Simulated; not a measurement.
# A bilayer of two HfS₂ sheets of the 1H type, the upper one turned by 180 degrees about the normal: two sheets slid over each other

Program: an electronic-structure code. Level of theory: DFT PBE+D3(BJ), scalar-relativistic, plane waves, PAW. These are calculated values, not measurements.

## (1) The starting structure

The structure is hexagonal, space group P-6m2 (No. 187). Conventional cell: a = 3.513 Å, b = 3.513 Å, c = 32.000 Å, α = 90.00°, β = 90.00°, γ = 120.00°. Hf (site symmetry -6m2) has 6 S at 2.56 Å as nearest neighbours. Around S (site symmetry 3m) lie 3 Hf at 2.56 Å.

As a file:

```xyz
3
Lattice="3.5128 0.0000 0.0000 -1.7564 3.0422 0.0000 0.0000 0.0000 32.0000" Properties=species:S:1:pos:R:3 pbc="T T T"
Hf    0.0000    0.0000   16.0000
S     0.0000    2.0281   17.5700
S     0.0000    2.0281   14.4300
```

This sheet was relaxed beforehand with the same method; its gap on the mesh is 1.09 eV.

## (3) Plan of the scan

Atoms count from 1 in the order of the input.

The upper layer of a bilayer is slid over the lower one; relaxed at each slide: nothing; the origin of the map has S6 above S2; the distance between the facing planes is held at 3.29 Å.

- slide of the upper layer along the first cell vector, from S6 above S2: 6 values from 0.000 to 0.833, periodic
- slide of the upper layer along the second cell vector, from S6 above S2: 6 values from 0.000 to 0.833, periodic

Nothing else is relaxed. Points are written as (first, second).

The two vectors of the plane (Å): (3.513, 0.000, 0.000); (-1.756, 3.042, 0.000).

(The set-up runs are not shown.)

## (4) The run at (0/6, 0/6) of the map's two axes

The input, input.yaml:

```yaml
crystal:
  lattice:
    - [3.5127963112, 0.0, 0.0]
    - [-1.7563981556, 3.0421708439, 0.0]
    - [0.0, 0.0, 23.7798859898]
  atoms:
    - { symbol: Hf, position: [0.0, 0.0, 0.2552565433] }
    - { symbol: S, position: [0.3333333333, 0.6666666667, 0.3212775283] }
    - { symbol: S, position: [0.3333333333, 0.6666666667, 0.1892355582] }
    - { symbol: Hf, position: [0.6666666667, 1.3333333333, 0.5256507326] }
    - { symbol: S, position: [0.3333333333, 0.6666666667, 0.5916717177] }
    - { symbol: S, position: [0.3333333333, 0.6666666667, 0.4596297476] }
basis:
  ecutwfc: 420
kpoints:
  mp_grid: { grid: [9, 9, 1] }
hamiltonian:
  xc: pbe
  dispersion: d3bj
scf:
  occupations: { method: gaussian, width: 0.05 }
output:
  forces: true
  eigenvalues: true
efield:
  axis: 3
  dipole_correction: true
  ramp_width: 0.04
```

The run is started by

```
$ dft run input.yaml --threads 1 --pin off --max-ram 3072MiB --backend cpu --events-out ev --progress --plain --runs-dir out
```

Q: Estimate wall time and peak memory on 1 thread of Intel Xeon Platinum 8259CL at 2.50GHz (Skylake/Cascade Lake), shared host.

About 16 s, with a peak of 0.52 GiB.
